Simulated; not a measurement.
# CuSn3: candidate structures, part 2 of 3

2 trial structures of CuSn3 are relaxed, then compared.

DFT PBE, scalar-relativistic, plane waves, PAW.

**5. Quick check of gap, pressure and forces (candidate B)**

The input, input.yaml:

```yaml
crystal:
  lattice:
    - [4.5479441289, 0.0, 0.0]
    - [0.0, 4.5479441289, 0.0]
    - [0.0, 0.0, 4.5479441289]
  atoms:
    - { symbol: Cu, position: [0.0, 0.0, 0.0] }
    - { symbol: Sn, position: [0.0, 0.5, 0.5] }
    - { symbol: Sn, position: [0.5, 0.0, 0.5] }
    - { symbol: Sn, position: [0.5, 0.5, 0.0] }
basis:
  ecutwfc: 420
kpoints:
  mp_grid: { grid: [4, 4, 4] }
hamiltonian:
  xc: pbe
scf:
  occupations: { method: gaussian, width: 0.1 }
  lower_state_search: "off"
output:
  forces: true
  stress: true
  eigenvalues: true
```

Command:

```sh
> dft run input.yaml --threads 1 --pin off --max-ram 2560MiB --backend cpu --events-out ev --progress --plain --runs-dir out
```

Standard output, cut to the lines that bear on the results:

```text
[...]
SCF converged after 6 iterations
Free energy (F): -24696.954537 eV
[...]
E sigma→0 (E₀):  -24696.946937 eV
Entropy (-TS):   -0.015199 eV (-3.800 meV/atom)
Fermi energy:    11.409063 eV
[...]
--- Forces (eV/Å), atoms counted from 1 ---
  atom   1  Cu    -0.00000000     0.00000000     0.00000000
  atom   2  Sn     0.00000000     0.00000000     0.00000000
  atom   3  Sn     0.00000000    -0.00000000    -0.00000000
  atom   4  Sn     0.00000000     0.00000000    -0.00000000
[...]
--- Stress (GPa, compression-positive) ---
        0.350592       0.000000       0.000000
        0.000000       0.350592       0.000000
        0.000000       0.000000       0.350592
  P = ⅓ Tr σ = 0.3506 GPa (3.506 kbar)
--- Band table (eV; the first three rows and the last of 10) ---
[...]
```

It took 3 s on 1 thread of Intel Xeon Platinum 8259CL at 2.50GHz (Skylake/Cascade Lake), shared host; peak memory 0.41 GiB.

The probe gives pressure 0.4 GPa, largest force 0.00 eV/Å, gap on this mesh none (metal). The gap decides the next run's mesh: 10×10×10 points.

**6. Full relaxation (candidate B)**

input.yaml, as its differences from that of step 5:

```diff
@@ -13,3 +13,3 @@
 kpoints:
-  mp_grid: { grid: [4, 4, 4] }
+  mp_grid: { grid: [10, 10, 10] }
 hamiltonian:
@@ -18,3 +18,2 @@
   occupations: { method: gaussian, width: 0.1 }
-  lower_state_search: "off"
 output:
@@ -23 +22,6 @@
   eigenvalues: true
+relax:
+  adjacent_minimum: "off"
+  f_tol: 0.01
+  max_steps: 80
+  cell: { stress_tol: 0.05 }
```

Command:

```sh
> dft run input.yaml --threads 1 --pin off --max-ram 2560MiB --backend cpu --events-out ev --progress --plain --runs-dir out
```

Standard output:

```text
Warning: RAYON_NUM_THREADS=1 ignored (pool sized by the plan → 1); use --threads N
[... 9 set-up lines as earlier in the session ...]
Crystal: 4 atoms, lattice volume = 94.069 Å³
Basis set: ecut = 420 eV, 1839 PW (Γ), exchange–correlation on 64×64×64 points (8 copies of the dense FFT grid, shifted against one another)
Bands: 37, of which v1, the nominal top of the filled ones, is band 31 counted from 1 (30 counted from 0)
[... 1 set-up line as earlier in the session ...]
Space group: Pm-3m (ITA 221), of the structure as read, at distance tolerance 4.5e-5 Å
k-points: 56 of 1000
[... 8 set-up lines as earlier in the session ...]
SCF iter   1: F=—  HF=-24696.881366 eV  |F-HF|=—  |Δ(HF+E_count)|=         —  Δρ=2.53e-3  dr2=8.57e-3  ethr=1.77e-3  ⟨swp⟩=6.8  Hψ=8473  notcnv=0  defer=4
preconditioner: auto → Kerker (q_TF=auto, 2.538 Å⁻¹)  [metal: Δε(μ)=0.034 eV  Ē_g=16.879 eV  σ=0.100 eV  W_gap=0.19  n_scr=26 (ndim 8)  ℏωp=27.9 eV  f_vac=0.000  D(μ)=2.87/eV (n_scr^D=18)]
SCF iter   2: F=—  HF=-24696.880593 eV  |F-HF|=—  |Δ(HF+E_count)|=   7.73e-4  Δρ=8.98e-4  dr2=2.47e-3  ethr=1.40e-5  ⟨swp⟩=2.0  Hψ=2994  notcnv=0  defer=5
SCF iter   3: F=—  HF=-24696.880083 eV  |F-HF|=—  |Δ(HF+E_count)|=   5.09e-4  Δρ=9.07e-4  dr2=1.28e-3  ethr=4.05e-6  ⟨swp⟩=2.0  Hψ=2464  notcnv=0  defer=5
SCF iter   4: F=—  HF=-24696.879795 eV  |F-HF|=—  |Δ(HF+E_count)|=   2.88e-4  Δρ=1.25e-4  dr2=2.89e-5  ethr=2.09e-6  ⟨swp⟩=2.0  Hψ=2558  notcnv=0  defer=5
SCF iter   5: F=—  HF=-24696.879801 eV  |F-HF|=—  |Δ(HF+E_count)|=   5.25e-6  Δρ=9.53e-5  dr2=7.26e-6  ethr=4.74e-8  ⟨swp⟩=2.1  Hψ=2862  notcnv=0  defer=5
SCF iter   6: F=—  HF=-24696.879800 eV  |F-HF|=—  |Δ(HF+E_count)|=   1.12e-6  Δρ=2.69e-5  dr2=7.25e-7  ethr=1.19e-8  ⟨swp⟩=3.0  Hψ=3707  notcnv=0  defer=5
SCF iter   7: F=—  HF=-24696.879800 eV  |F-HF|=—  |Δ(HF+E_count)|=   1.34e-7  Δρ=1.90e-5  dr2=2.17e-7  ethr=1.19e-9  ⟨swp⟩=2.0  Hψ=3650  notcnv=0  defer=5
SCF iter   8: F=-24696.879800 eV  HF=-24696.879800 eV  |F-HF|=1.59e-8  |Δ(HF+E_count)|=   2.41e-8  Δρ=3.86e-6  dr2=8.58e-9  ethr=1.64e-10  ⟨swp⟩=8.4  Hψ=7784  notcnv=0
SCF 1 converged in 8 iterations: F = -24696.879800 eV  dr2 = 8.58e-9
relax step   1: F+E_penalty+E_count = -24696.87979969 eV  Δ(F+E_penalty+E_count) = +0.000e0 eV  max|allowed force component| = 4.612e-29 eV/Å  Δτ_max = 0.0000 Å  P = +1.087 GPa  Ω = 94.069 Å³  (8 SCF iters, dr2 threshold 1.00e-7 eV, accepted)
Crystal: 4 atoms, lattice volume = 96.593 Å³
Basis set: ecut = 420 eV, 1863 PW (Γ), exchange–correlation on 64×64×64 points (8 copies of the dense FFT grid, shifted against one another)
[... 2 set-up lines as earlier in the session ...]
iter 1 solved again at ethr=1.82e-5 eV; its pass at ethr=3.10e-3 eV (dr2=1.11e-2 eV) is discarded
SCF iter   1: F=—  HF=-24696.885948 eV  |F-HF|=—  |Δ(HF+E_count)|=         —  Δρ=3.83e-3  dr2=1.13e-2  ethr=1.82e-5  ⟨swp⟩=1.2  Hψ=10017  notcnv=0
preconditioner: auto → Kerker (q_TF=auto, 2.527 Å⁻¹)  [metal: Δε(μ)=0.008 eV  Ē_g=16.789 eV  σ=0.100 eV  W_gap=0.04  n_scr=26 (ndim 8)  ℏωp=27.5 eV  f_vac=0.000  D(μ)=3.02/eV (n_scr^D=26)]
SCF iter   2: F=—  HF=-24696.884520 eV  |F-HF|=—  |Δ(HF+E_count)|=   1.43e-3  Δρ=5.92e-4  dr2=6.00e-4  ethr=1.82e-5  ⟨swp⟩=2.0  Hψ=2402  notcnv=0
SCF iter   3: F=—  HF=-24696.884294 eV  |F-HF|=—  |Δ(HF+E_count)|=   2.25e-4  Δρ=5.70e-4  dr2=4.40e-4  ethr=9.84e-7  ⟨swp⟩=2.0  Hψ=3693  notcnv=0
SCF iter   4: F=—  HF=-24696.884223 eV  |F-HF|=—  |Δ(HF+E_count)|=   7.17e-5  Δρ=1.27e-4  dr2=1.22e-5  ethr=7.21e-7  ⟨swp⟩=2.0  Hψ=2397  notcnv=0
SCF iter   5: F=—  HF=-24696.884236 eV  |F-HF|=—  |Δ(HF+E_count)|=   1.33e-5  Δρ=3.21e-5  dr2=1.11e-6  ethr=2.00e-8  ⟨swp⟩=2.0  Hψ=3783  notcnv=0
SCF iter   6: F=-24696.884236 eV  HF=-24696.884236 eV  |F-HF|=2.32e-8  |Δ(HF+E_count)|=   2.63e-7  Δρ=5.37e-6  dr2=2.88e-8  ethr=6.56e-10  ⟨swp⟩=6.1  Hψ=7924  notcnv=0
SCF 2 converged in 6 iterations: F = -24696.884236 eV  dr2 = 2.88e-8
relax step   2: F+E_penalty+E_count = -24696.88423612 eV  Δ(F+E_penalty+E_count) = -4.436e-3 eV  max|allowed force component| = 9.532e-30 eV/Å  Δτ_max = 0.0000 Å  P = -0.396 GPa  Ω = 96.593 Å³  energy of the carried Pulay correction = -7.134e-4 eV  (6 SCF iters, dr2 threshold 4.00e-7 eV, accepted)
Crystal: 4 atoms, lattice volume = 95.906 Å³
iter 1 solved again at ethr=1.41e-6 eV; its pass at ethr=3.10e-3 eV (dr2=8.62e-4 eV) is discarded
SCF iter   1: F=—  HF=-24696.885432 eV  |F-HF|=—  |Δ(HF+E_count)|=         —  Δρ=1.04e-3  dr2=8.24e-4  ethr=1.41e-6  ⟨swp⟩=2.1  Hψ=9585  notcnv=0
preconditioner: auto → Kerker (q_TF=auto, 2.530 Å⁻¹)  [metal: Δε(μ)=0.009 eV  Ē_g=16.793 eV  σ=0.100 eV  W_gap=0.05  n_scr=26 (ndim 8)  ℏωp=27.6 eV  f_vac=0.000  D(μ)=3.00/eV (n_scr^D=18)]
SCF iter   2: F=—  HF=-24696.885330 eV  |F-HF|=—  |Δ(HF+E_count)|=   1.01e-4  Δρ=1.68e-4  dr2=4.70e-5  ethr=1.35e-6  ⟨swp⟩=2.0  Hψ=2387  notcnv=0
SCF iter   3: F=—  HF=-24696.885317 eV  |F-HF|=—  |Δ(HF+E_count)|=   1.29e-5  Δρ=1.50e-4  dr2=3.01e-5  ethr=7.70e-8  ⟨swp⟩=2.0  Hψ=2565  notcnv=0
SCF iter   4: F=—  HF=-24696.885313 eV  |F-HF|=—  |Δ(HF+E_count)|=   4.73e-6  Δρ=3.06e-5  dr2=8.95e-7  ethr=4.94e-8  ⟨swp⟩=2.0  Hψ=2389  notcnv=0
iter 5 did not close the SCF: its close was put off for the readings that it lacked (scf_convergence_deferred on its scf_iter line)
SCF iter   5: F=-24696.885313 eV  HF=-24696.885313 eV  |F-HF|=1.09e-8  |Δ(HF+E_count)|=   5.70e-7  Δρ=5.60e-6  dr2=3.30e-8  ethr=1.47e-9  ⟨swp⟩=2.0  Hψ=3784  notcnv=0
SCF iter   6: F=-24696.885313 eV  HF=-24696.885313 eV  |F-HF|=1.71e-9  |Δ(HF+E_count)|=   2.26e-8  Δρ=1.24e-6  dr2=2.47e-9  ethr=5.40e-11  ⟨swp⟩=3.0  Hψ=6746  notcnv=0
SCF 3 converged in 6 iterations: F = -24696.885313 eV  dr2 = 2.47e-9
relax step   3: F+E_penalty+E_count = -24696.88531334 eV  Δ(F+E_penalty+E_count) = -1.077e-3 eV  max|allowed force component| = 2.869e-29 eV/Å  Δτ_max = 0.0000 Å  P = -0.014 GPa  Ω = 95.906 Å³  energy of the carried Pulay correction = -5.211e-4 eV  (6 SCF iters, dr2 threshold 3.92e-7 eV, accepted)
[... 1 set-up line as earlier in the session ...]
iter 1 solved again at ethr=8.40e-8 eV; its pass at ethr=3.10e-3 eV (dr2=5.12e-5 eV) is discarded
SCF iter   1: F=—  HF=-24696.885529 eV  |F-HF|=—  |Δ(HF+E_count)|=         —  Δρ=2.33e-4  dr2=1.17e-6  ethr=8.40e-8  ⟨swp⟩=3.5  Hψ=14215  notcnv=0
preconditioner: auto → Kerker (q_TF=auto, 2.530 Å⁻¹)  [metal: Δε(μ)=0.009 eV  Ē_g=16.797 eV  σ=0.100 eV  W_gap=0.05  n_scr=26 (ndim 8)  ℏωp=27.6 eV  f_vac=0.000  D(μ)=3.00/eV (n_scr^D=26)]
SCF iter   2: F=—  HF=-24696.885758 eV  |F-HF|=—  |Δ(HF+E_count)|=   2.29e-4  Δρ=1.19e-4  dr2=3.74e-7  ethr=1.92e-9  ⟨swp⟩=2.3  Hψ=3024  notcnv=0
SCF iter   3: F=—  HF=-24696.885835 eV  |F-HF|=—  |Δ(HF+E_count)|=   7.70e-5  Δρ=1.34e-5  dr2=4.00e-8  ethr=6.13e-10  ⟨swp⟩=2.0  Hψ=2462  notcnv=0
SCF iter   4: F=—  HF=-24696.885836 eV  |F-HF|=—  |Δ(HF+E_count)|=   5.16e-7  Δρ=1.18e-6  dr2=7.27e-10  ethr=6.56e-11  ⟨swp⟩=2.1  Hψ=3766  notcnv=0
SCF iter   5: F=—  HF=-24696.885836 eV  |F-HF|=—  |Δ(HF+E_count)|=  2.58e-10  Δρ=6.47e-7  dr2=1.61e-10  ethr=1.19e-12  ⟨swp⟩=2.9  Hψ=3771  notcnv=0
SCF iter   6: F=-24696.885836 eV  HF=-24696.885836 eV  |F-HF|=0.00e0  |Δ(HF+E_count)|=  4.95e-10  Δρ=1.76e-7  dr2=1.91e-11  ethr=1.00e-12  ⟨swp⟩=5.1  Hψ=7193  notcnv=0
SCF 4 converged in 6 iterations: F = -24696.885836 eV  dr2 = 1.91e-11
relax step   4: F+E_penalty+E_count = -24696.88583583 eV  Δ(F+E_penalty+E_count) = -5.225e-4 eV  max|allowed force component| = 2.171e-29 eV/Å  Δτ_max = 0.0000 Å  P = -0.017 GPa  Ω = 95.906 Å³  stress off target by 1.66e-2 GPa  SCF on the basis re-selected at this cell (its energy is not comparable with the rows above)  (6 SCF iters)
basis re-selected at this cell: Δ(F+E_penalty+E_count) = -5.225e-4 eV, ΔP = -0.002 GPa vs the last step (what re-selecting the basis moved, of the pressure what is left beyond the Pulay correction that the steps carried, after the strain that the cell walked since its last selection, with what the two solves' SCF thresholds leave and, on support functions, any second-order correction that the steps lacked; it is no measure of the basis error at this ecutwfc). This SCF's stress stands 1.66e-2 GPa from its target on what of the cell is left free (relax.cell.stress_tol is 5.00e-2 GPa) and its largest allowed force component is 2.17e-29 eV/Å (relax.f_tol is 1.00e-2 eV/Å): within both
SCF converged after 6 iterations
Free energy (F): -24696.885836 eV
Harris-Foulkes:  -24696.885836 eV  (|F-HF|=0.00e0)
Internal energy: -24696.870845 eV  (E = F + TS)
E sigma→0 (E₀):  -24696.878340 eV
Entropy (-TS):   -0.014991 eV (-3.748 meV/atom)
Fermi energy:    11.327497 eV
--- Per-component energies (eV) ---
  E_band       = -683.939551
  E_kinetic    = 857.464641
  E_local      = -7621.320031  (includes V_loc(G=0)·N_el)
  E_nonlocal   = 300.462497
  E_hartree    = 3853.444807
  E_xc         = -1236.166120
  E_vxc        = -401.701792  (∫ρ·V_xc dr)
  E_paw        = -14075.647215  (= ΣΔE_a)
  E_vpaw       = -1525.735136  (= ΣTr[D̂ρ^β])
  E_aug_tail   = 0.000235  (compensation charges beyond the density's cutoff)
  E_ewald      = -6775.109661
  E_smearing   = -0.014991  (= −TS)
  E_closure    = 0.000000  (closes the sum)
  Σ components = -24696.885836   (vs F -24696.885836, Δ=0.00e0)
--- Forces (eV/Å), atoms counted from 1 ---
  atom   1  Cu     0.00000000    -0.00000000     0.00000000
  atom   2  Sn     0.00000000    -0.00000000    -0.00000000
  atom   3  Sn     0.00000000     0.00000000     0.00000000
  atom   4  Sn    -0.00000000     0.00000000     0.00000000
  max |Σ_I F_I| component: 2.25e-29 eV/Å
--- Stress (GPa, compression-positive) ---
       -0.016642      -0.000000       0.000000
       -0.000000      -0.016642       0.000000
        0.000000       0.000000      -0.016642
  P = ⅓ Tr σ = -0.0166 GPa (-0.166 kbar)
--- Band table (eV; the first three rows and the last of 56) ---
  k-point 0: bands = ["-100.9280", "-58.3214", "-58.3214", "-58.3214", "-10.4138", "-10.4138", "-10.4138", "-10.3880", "-10.2958", "-10.2958", "-10.2059", "-10.2059", "-10.2059", "-10.1742", "-10.1742", "-10.1090", "-10.0842", "-10.0842", "-10.0842", "0.2435", "6.6502", "6.6502", "8.1303", "8.1303", "8.1303", "8.8639", "8.8639", "8.8639", "9.2180", "9.2180", "10.7886", "14.1201", "14.1201", "14.1201", "15.4641", "15.4641", "15.4641"]
  k-point 1: bands = ["-100.9280", "-58.3214", "-58.3214", "-58.3214", "-10.4128", "-10.4064", "-10.4064", "-10.3831", "-10.2952", "-10.2916", "-10.2069", "-10.2062", "-10.2062", "-10.1783", "-10.1741", "-10.1127", "-10.0925", "-10.0925", "-10.0842", "0.3146", "6.0347", "6.6963", "8.1644", "8.1644", "8.4277", "8.8643", "8.9056", "8.9056", "9.1772", "9.3895", "11.1311", "13.8421", "13.9264", "13.9264", "14.9754", "15.2792", "15.2792"]
  k-point 2: bands = ["-100.9280", "-58.3214", "-58.3214", "-58.3214", "-10.4102", "-10.3849", "-10.3849", "-10.3692", "-10.2935", "-10.2795", "-10.2095", "-10.2070", "-10.2070", "-10.1901", "-10.1739", "-10.1234", "-10.1163", "-10.1163", "-10.0842", "0.5261", "5.0012", "6.8295", "8.2375", "8.2375", "8.6741", "8.8654", "9.0540", "9.0594", "9.0594", "9.7181", "12.1603", "13.2514", "13.2514", "13.2775", "14.0655", "15.2727", "15.2727"]
  k-point 55: bands = ["-100.9280", "-58.3214", "-58.3214", "-58.3214", "-10.3385", "-10.3385", "-10.3385", "-10.3192", "-10.3192", "-10.3192", "-10.3037", "-10.1950", "-10.1950", "-10.1950", "-10.1789", "-10.1789", "-10.1066", "-10.1066", "-10.1066", "4.4675", "4.4675", "4.4675", "6.1070", "7.3884", "7.3884", "7.3884", "8.9439", "8.9439", "9.1381", "9.1381", "9.1381", "9.5280", "17.9976", "17.9976", "18.5325", "18.5325", "18.5325"]
--- Relaxed structure (3 steps of the walk, 3 accepted, 1 SCFs on fresh bases) ---
  F+E_penalty+E_count = -24696.88583583 eV   max|allowed force component| = 2.171e-29 eV/Å   (the final SCF, on the basis selected at the relaxed cell)
  cell:  # Å, volume = 95.9059 Å³
    - [4.577360660305242, 2.6080301330243816e-34, 1.925929944387236e-34]
    - [2.6080301330243816e-34, 4.577360660305242, 0.0]
    - [1.925929944387236e-34, 0.0, 4.577360660305242]
  atoms:
    - { symbol: Cu, position: [1.4115754941705267e-35, -1.0338687701786868e-37, -1.3233520258035243e-36] }
    - { symbol: Sn, position: [-1.7644693677309707e-35, 0.5, 0.5] }
    - { symbol: Sn, position: [0.5, -1.5370182382983992e-36, 0.5] }
    - { symbol: Sn, position: [0.5, 0.5, -1.3233520257987063e-36] }
```

It took 58 s on 1 thread of Intel Xeon Platinum 8259CL at 2.50GHz (Skylake/Cascade Lake), shared host; peak memory 0.52 GiB.

Relaxation path:

| step | energy from step 1 (eV/cell) | largest force component (eV/Å) | pressure (GPa) | volume (Å³) |
| --- | --- | --- | --- | --- |
| 1 | 0.0000 | 0.0000 | 1.09 | 94.07 |
| 2 | -0.0044 | 0.0000 | -0.40 | 96.59 |
| 3 | -0.0055 | 0.0000 | -0.01 | 95.91 |
| 4 | -0.0060 | 0.0000 | -0.02 | 95.91 |

Step 1 is the start. Step 4 repeats the geometry before it on a plane-wave basis chosen anew for that cell, so its energy need not be comparable with the rows above.

|  | before | after | change |
| --- | --- | --- | --- |
| a (Å) | 4.548 | 4.577 | +0.6 % |
| b (Å) | 4.548 | 4.577 | +0.6 % |
| c (Å) | 4.548 | 4.577 | +0.6 % |
| volume (Å³/atom) | 23.52 | 23.98 | +2.0 % |
| shortest distance (Å) | 3.216 | 3.237 | +0.6 % |
| space group (0.01 Å) | Pm-3m | Pm-3m | same |

The run keeps the 48 symmetry operations of the start, so it could not have lowered the symmetry.

**7. Changing settings: hubbard.sites [{species: Cu, l: d, u_eff: 8.0}], hubbard.double_counting fll**

The input, input.yaml:

```yaml
crystal:
  lattice:
    - [4.5773606603, 0.0, 0.0]
    - [0.0, 4.5773606603, 0.0]
    - [0.0, 0.0, 4.5773606603]
  atoms:
    - { symbol: Cu, position: [0.0, 0.0, 0.0] }
    - { symbol: Sn, position: [0.0, 0.5, 0.5] }
    - { symbol: Sn, position: [0.5, 0.0, 0.5] }
    - { symbol: Sn, position: [0.5, 0.5, 0.0] }
basis:
  ecutwfc: 420
kpoints:
  mp_grid: { grid: [10, 10, 10] }
hamiltonian:
  xc: pbe
  hubbard: { sites: [{ species: Cu, l: d, u_eff: 8.0 }], double_counting: fll }
scf:
  occupations: { method: gaussian, width: 0.1 }
output:
  forces: true
  eigenvalues: true
  stress: true
```

Command:

```sh
> dft run input.yaml --threads 1 --pin off --max-ram 2560MiB --backend cpu --events-out ev --progress --plain --runs-dir out
```

Standard output, cut to the lines that bear on the results:

```text
Warning: RAYON_NUM_THREADS=1 ignored (pool sized by the plan → 1); use --threads N
Cu: projections on atomic orbitals take those of the free atom [Ne] 3s2 3p6 3d10 4s1, of charge +0.00 (hamiltonian.pseudopotentials.projection_atoms); the dataset's partial waves leave at most 2.0e-6 of an orbital's norm unspanned inside its sphere
[...]
  atom   1  Cu    -0.00000000     0.00000000    -0.00000000
  atom   2  Sn     0.00000000     0.00000000    -0.00000000
  atom   3  Sn     0.00000000    -0.00000000    -0.00000000
  atom   4  Sn     0.00000000    -0.00000000    -0.00000000
[...]
--- Stress (GPa, compression-positive) ---
        0.982604       0.000000       0.000000
        0.000000       0.982604      -0.000000
        0.000000       0.000000       0.982604
  P = ⅓ Tr σ = 0.9826 GPa (9.826 kbar)
--- Band table (eV; the first three rows and the last of 56) ---
[...]
Occupation matrices written to <dir>
```

Run time: 21 s. Hardware: 1 thread of Intel Xeon Platinum 8259CL at 2.50GHz (Skylake/Cascade Lake), shared host; peak memory 0.61 GiB.

```csv
run,ending,energy change,pressure (GPa),gap (eV),force (eV/Å),cycles,time
step 6,converged,0,0.0,0.00,0.00,-,58 s
variant,converged,+131.9 meV/atom (U changed: no physical gain or loss),1.0,0.00,0.00,9,21 s
```

Changing the Hubbard U moves the energy by +131.9 meV/atom, and the pressure goes from 0.0 to 1.0 GPa. The U term adds an energy of its own, so the shift says nothing about which run is better.

**8. Reference for the rattle test (candidate B)**

The input, input.yaml:

```yaml
crystal:
  lattice:
    - [0.0, 4.5773606603, 0.0]
    - [0.0, 0.0, 4.5773606603]
    - [9.1547213206, 0.0, 0.0]
  atoms:
    - { symbol: Cu, position: [1.0, 0.0, 0.0] }
    - { symbol: Cu, position: [0.0, 0.0, 0.5] }
    - { symbol: Sn, position: [0.5, 0.5, 0.5] }
    - { symbol: Sn, position: [0.5, 0.5, 0.0] }
    - { symbol: Sn, position: [0.0, 0.5, 0.25] }
    - { symbol: Sn, position: [0.0, 0.5, 0.75] }
    - { symbol: Sn, position: [0.5, 0.0, 0.25] }
    - { symbol: Sn, position: [0.5, 0.0, 0.75] }
basis:
  ecutwfc: 420
kpoints:
  mp_grid: { grid: [6, 6, 4] }
hamiltonian:
  xc: pbe
scf:
  occupations: { method: gaussian, width: 0.1 }
output:
  forces: true
  stress: true
  eigenvalues: true
```

Command:

```sh
> dft run input.yaml --threads 1 --pin off --max-ram 2560MiB --backend cpu --events-out ev --progress --plain --runs-dir out
```

Standard output, cut to the lines that bear on the results:

```text
Warning: RAYON_NUM_THREADS=1 ignored (pool sized by the plan → 1); use --threads N
[...]
[... 4 set-up lines as earlier in the session ...]
[...]
Crystal: 8 atoms, lattice volume = 191.812 Å³
[...]
  atom   5  Sn     0.00000000     0.00000000     0.00000000
  atom   6  Sn     0.00000000     0.00000000     0.00000000
  atom   7  Sn     0.00000000     0.00000000     0.00000000
  atom   8  Sn     0.00000000     0.00000000     0.00000000
[...]
--- Stress (GPa, compression-positive) ---
       -0.246324       0.000000       0.000000
        0.000000      -0.323163       0.000000
        0.000000       0.000000      -0.323163
  P = ⅓ Tr σ = -0.2975 GPa (-2.975 kbar)
--- Band table (eV; the first three rows and the last of 30) ---
[...]
```

Run time: 31 s. Hardware: 1 thread of Intel Xeon Platinum 8259CL at 2.50GHz (Skylake/Cascade Lake), shared host; peak memory 0.68 GiB.

The cell is 2 times the relaxed one, so that distortions of longer period can show.

(Part 2 of 3 ends here.)
